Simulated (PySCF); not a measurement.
# MoBr₆ (-2): ligand-field states, part 2 of 2

PySCF 2.14.0. Atoms count from 0. Earlier steps stand in the parts before.

### 7 Ligand-field states: state-averaged CASSCF (bond length × 1.05) in water

The job: settings as JSON, then the geometry in Å.

```
{"job": {"kind": "lf", "basis": {"metal": "x2c-TZVPall", "ligand": "x2c-SVPall"}, "nevpt": true, "solvent": "water", "reuse": true}, "charge": -2, "metal": "Mo", "open_shell": "d2"}
Mo     0.000000     0.000000     0.000000
Br     0.000000     0.000000     2.635500
Br     0.000000     0.000000    -2.635500
Br     2.635500     0.000000     0.000000
Br    -2.635500     0.000000     0.000000
Br     0.000000     2.635500     0.000000
Br    -0.000000    -2.635500     0.000000
```

Method: state-averaged CASSCF of the metal d shell, SC-NEVPT2 on the averaged canonical orbitals, state-interaction spin-orbit coupling.

Output:

```text
basis functions 255, electrons 254, active (2e, 5o)
start from the orbitals of the previous structure
stage 1: DIIS on the effective Fock matrix, level shift 0.30
cycle   1  E = -19669.7220372064  dE = -1.967e+04  max|g| = 3.637e+00
cycle   2  E = -19670.6201223412  dE = -8.981e-01  max|g| = 2.356e-01
cycle   3  E = -19670.6476329098  dE = -2.751e-02  max|g| = 6.637e-02
cycle   4  E = -19670.6477532708  dE = -1.204e-04  max|g| = 6.153e-02
cycle   5  E = -19670.6505624147  dE = -2.809e-03  max|g| = 4.290e-02
cycle   6  E = -19670.6521973076  dE = -1.635e-03  max|g| = 9.145e-03
cycle   7  E = -19670.6523255333  dE = -1.282e-04  max|g| = 5.568e-03
cycle   8  E = -19670.6523555516  dE = -3.002e-05  max|g| = 3.252e-03
cycle   9  E = -19670.6523640361  dE = -8.484e-06  max|g| = 1.962e-03
cycle  10  E = -19670.6523672612  dE = -3.225e-06  max|g| = 1.672e-03
...
cycle  35  E = -19670.6523713022  dE = -1.019e-10  max|g| = 1.318e-04
cycle  36  E = -19670.6523713008  dE =  1.350e-09  max|g| = 1.276e-04
cycle  37  E = -19670.6523712963  dE =  4.558e-09  max|g| = 1.258e-04
cycle  38  E = -19670.6523712867  dE =  9.506e-09  max|g| = 1.205e-04
cycle  39  E = -19670.6523712641  dE =  2.265e-08  max|g| = 1.617e-04
cycle  40  E = -19670.6523712443  dE =  1.977e-08  max|g| = 1.989e-04
stage 2: quasi-Newton rotations from the point of smallest gradient
cycle  42  E = -19670.6523713041  dE = -1.732e-08  max|g| = 1.502e-04
cycle  43  E = -19670.6523713227  dE = -1.862e-08  max|g| = 2.923e-05
cycle  44  E = -19670.6523713240  dE = -1.335e-09  max|g| = 1.117e-05
cycle  45  E = -19670.6523713243  dE = -2.728e-10  max|g| = 2.645e-06
converged average energy = -19670.6523713243

 mult deg   label        CASSCF/cm-1   NEVPT2/cm-1
   3   3   3T1g                0.0           0.0
   1   3   1T2g             9607.0        8105.5
   1   2   1Eg              9834.8        8278.6
   1   1   1A1g            22073.5       18612.8
   3   3   3T2g            18279.7       21883.0
   3   3   3T1g            25811.5       26789.8
   1   3   1T2g            27215.3       28804.7
   1   3   1T1g            29674.4       30778.0
   3   1   3A2g            38805.4       43842.9
   1   2   1Eg             47586.2       50083.2
   1   1   1A1g            58055.9       56564.2

spin-orbit levels / cm-1
      0.00  x2  3T1g 0.99
     21.87  x3  3T1g 0.99
    968.43  x3  3T1g 1.00
   1371.71  x1  3T1g 1.00
   8637.54  x3  1T2g 0.99
   8838.82  x2  1Eg 0.99
  19156.39  x1  1A1g 0.99
  22013.01  x1  3T2g 1.00
  22205.87  x3  3T2g 0.99
  22576.82  x3  3T2g 0.99
  22577.80  x2  3T2g 0.99
  26832.96  x1  3T1g 0.99
  27069.62  x3  3T1g 0.99
  27453.97  x3  3T1g 0.92 1T2g 0.07
  27630.49  x2  3T1g 0.99
  29479.68  x3  1T2g 0.93 3T1g 0.07
  31355.17  x3  1T1g 0.99
  44406.24  x3  3A2g 1.00
  50636.67  x2  1Eg 1.00
  57124.90  x1  1A1g 1.00
```

Wall time 2.4 min (1 thread of Arm Neoverse V2, shared host); peak memory 0.9 GiB.

Warnings kept with the result: strongly covalent, metal-shell active space is small for this complex.

In short:

```
             quantity     value
spin-orbit constant ζ  533 cm⁻¹
```

Powder susceptibility:

```
T (K)  χT (cm³ K/mol)  μ(eff)
    2           0.019    0.39
   20           0.133    1.03
  100           0.226    1.34
  300           0.400    1.79
```

### 8 Ligand-field states: state-averaged CASSCF (bond length × 1.09) in water

The job: settings as JSON, then the geometry in Å.

```
{"job": {"kind": "lf", "basis": {"metal": "x2c-TZVPall", "ligand": "x2c-SVPall"}, "nevpt": true, "solvent": "water", "reuse": true}, "charge": -2, "metal": "Mo", "open_shell": "d2"}
Mo     0.000000     0.000000     0.000000
Br     0.000000     0.000000     2.735900
Br     0.000000     0.000000    -2.735900
Br     2.735900     0.000000     0.000000
Br    -2.735900     0.000000     0.000000
Br     0.000000     2.735900     0.000000
Br    -0.000000    -2.735900     0.000000
```

Method: state-averaged CASSCF of the metal d shell, SC-NEVPT2 on the averaged canonical orbitals, state-interaction spin-orbit coupling.

Output:

```text
basis functions 255, electrons 254, active (2e, 5o)
start from the orbitals of the previous structure
stage 1: DIIS on the effective Fock matrix, level shift 0.30
cycle   1  E = -19669.5587371414  dE = -1.967e+04  max|g| = 4.127e+00
cycle   2  E = -19670.6014796622  dE = -1.043e+00  max|g| = 2.775e-01
cycle   3  E = -19670.6359364820  dE = -3.446e-02  max|g| = 7.326e-02
cycle   4  E = -19670.6351941706  dE =  7.423e-04  max|g| = 9.169e-02
cycle   5  E = -19670.6390914818  dE = -3.897e-03  max|g| = 6.378e-02
cycle   6  E = -19670.6425320769  dE = -3.441e-03  max|g| = 1.749e-02
cycle   7  E = -19670.6429592865  dE = -4.272e-04  max|g| = 7.871e-03
cycle   8  E = -19670.6430158465  dE = -5.656e-05  max|g| = 5.880e-03
cycle   9  E = -19670.6430314338  dE = -1.559e-05  max|g| = 6.865e-03
cycle  10  E = -19670.6430431116  dE = -1.168e-05  max|g| = 6.416e-03
cycle  11  E = -19670.6430528813  dE = -9.770e-06  max|g| = 5.420e-03
cycle  12  E = -19670.6430620714  dE = -9.190e-06  max|g| = 4.454e-03
cycle  13  E = -19670.6430677594  dE = -5.688e-06  max|g| = 3.816e-03
cycle  14  E = -19670.6430721862  dE = -4.427e-06  max|g| = 3.210e-03
cycle  15  E = -19670.6430715102  dE =  6.760e-07  max|g| = 3.140e-03
cycle  16  E = -19670.6430713961  dE =  1.141e-07  max|g| = 2.978e-03
cycle  17  E = -19670.6430708057  dE =  5.904e-07  max|g| = 3.236e-03
cycle  18  E = -19670.6430690418  dE =  1.764e-06  max|g| = 3.448e-03
cycle  19  E = -19670.6430663779  dE =  2.664e-06  max|g| = 3.738e-03
cycle  20  E = -19670.6430622391  dE =  4.139e-06  max|g| = 4.116e-03
cycle  21  E = -19670.6430547018  dE =  7.537e-06  max|g| = 4.596e-03
cycle  22  E = -19670.6430408479  dE =  1.385e-05  max|g| = 5.222e-03
cycle  23  E = -19670.6430159344  dE =  2.491e-05  max|g| = 5.934e-03
cycle  24  E = -19670.6429664076  dE =  4.953e-05  max|g| = 6.788e-03
cycle  25  E = -19670.6428622648  dE =  1.041e-04  max|g| = 9.852e-03
cycle  26  E = -19670.6426188571  dE =  2.434e-04  max|g| = 1.554e-02
stage 2: quasi-Newton rotations from the point of smallest gradient
cycle  29  E = -19670.6430805803  dE = -9.184e-06  max|g| = 1.625e-03
cycle  30  E = -19670.6430843664  dE = -3.786e-06  max|g| = 3.023e-04
cycle  31  E = -19670.6430847087  dE = -3.423e-07  max|g| = 1.924e-04
cycle  32  E = -19670.6430847734  dE = -6.469e-08  max|g| = 4.730e-05
cycle  33  E = -19670.6430847796  dE = -6.137e-09  max|g| = 1.412e-05
cycle  34  E = -19670.6430847801  dE = -4.948e-10  max|g| = 4.573e-06
converged average energy = -19670.6430847801

 mult deg   label        CASSCF/cm-1   NEVPT2/cm-1
   3   3   3T1g                0.0           0.0
   1   3   1T2g             9920.1        8401.7
   1   2   1Eg             10165.5        8566.2
   1   1   1A1g            22424.6       19204.6
   3   3   3T2g            15678.6       19648.0
   3   3   3T1g            23377.0       24632.6
   1   3   1T2g            24857.6       26726.8
   1   3   1T1g            27242.9       28695.4
   3   1   3A2g            33889.2       39247.5
   1   2   1Eg             42714.2       45388.6
   1   1   1A1g            53620.4       51874.1

spin-orbit levels / cm-1
      0.00  x2  3T1g 0.99
     26.92  x3  3T1g 0.99
    987.28  x3  3T1g 1.00
   1405.07  x1  3T1g 1.00
   8934.49  x3  1T2g 0.99
   9136.99  x2  1Eg 0.99
  19733.91  x1  1A1g 0.98
  19793.16  x1  3T2g 1.00
  19994.04  x3  3T2g 0.99
  20359.70  x3  3T2g 0.99
  20365.10  x2  3T2g 0.99
  24690.72  x1  3T1g 0.98
  24918.75  x3  3T1g 0.99
  25328.80  x3  3T1g 0.93 1T2g 0.07
  25493.01  x2  3T1g 0.99
  27404.64  x3  1T2g 0.93 3T1g 0.07
  29285.65  x3  1T1g 0.99
  39833.51  x3  3A2g 1.00
  45960.85  x2  1Eg 1.00
  52457.01  x1  1A1g 1.00
```

Run time: 1.9 min. Hardware: 1 thread of Arm Neoverse V2, shared host; peak memory 0.91 GiB.

Warnings kept with the result: strongly covalent, metal-shell active space is small for this complex.

In short:

```
             quantity     value
spin-orbit constant ζ  549 cm⁻¹
```

Powder susceptibility:

```
T (K)  χT (cm³ K/mol)  μ(eff)
    2           0.014    0.34
   20           0.114    0.95
  100           0.213    1.30
  300           0.389    1.76
```

### 9 The runs side by side

From the NEVPT2 states (cm⁻¹; the spread is that of the fitted one-electron ligand-field levels):

```
step             setting  ground state    next state  orbital spread  Racah B    ζ  μ(eff), 300 K
   2            as given          3T1g  1T2g at 7650           26063      466  508           1.82
   4  bond length × 0.95          3T1g  1T2g at 7070           31043      435  476           1.86
   5  bond length × 0.98          3T1g  1T2g at 7433           27924      455  496           1.84
   6  bond length × 1.02          3T1g  1T2g at 7844           24390      475  519           1.81
   7  bond length × 1.05          3T1g  1T2g at 8106           22203      486  533           1.79
   8  bond length × 1.09          3T1g  1T2g at 8402           19843      498  549           1.76
```

### 10 What came out

The summary covers parts 1 to 2.

```
                                                         quantity       value
   spin-orbit constant ζ (step 2, state-averaged CASSCF in water)    508 cm⁻¹
ground multiplicity, μ(eff) at 300 K (step 2, 6 donors at 2.51 Å)  3, 1.82 μB
ground multiplicity, μ(eff) at 300 K (step 4, 6 donors at 2.38 Å)  3, 1.86 μB
ground multiplicity, μ(eff) at 300 K (step 5, 6 donors at 2.46 Å)  3, 1.84 μB
ground multiplicity, μ(eff) at 300 K (step 6, 6 donors at 2.56 Å)  3, 1.81 μB
ground multiplicity, μ(eff) at 300 K (step 7, 6 donors at 2.64 Å)  3, 1.79 μB
ground multiplicity, μ(eff) at 300 K (step 8, 6 donors at 2.74 Å)  3, 1.76 μB
```

In step 2 ζ is 57 % of the free ion's 885 cm⁻¹: an effective value, diluted by mixing with the ligands. In step 2, χT goes from 0.03 at 2 K to 0.42 cm³ K/mol at 300 K, as higher levels fill or mix in. Step 3 is set aside: its active space failed the test for the metal's shell. The spread of the ligand-field levels runs from 19843 cm⁻¹ (bond length × 1.09) to 31043 cm⁻¹ (bond length × 0.95); μ(eff) at 300 K: 1.76 to 1.86 μB. The bonding is strongly covalent, and an active space of the metal's shell alone is small for it, so these values are rough.
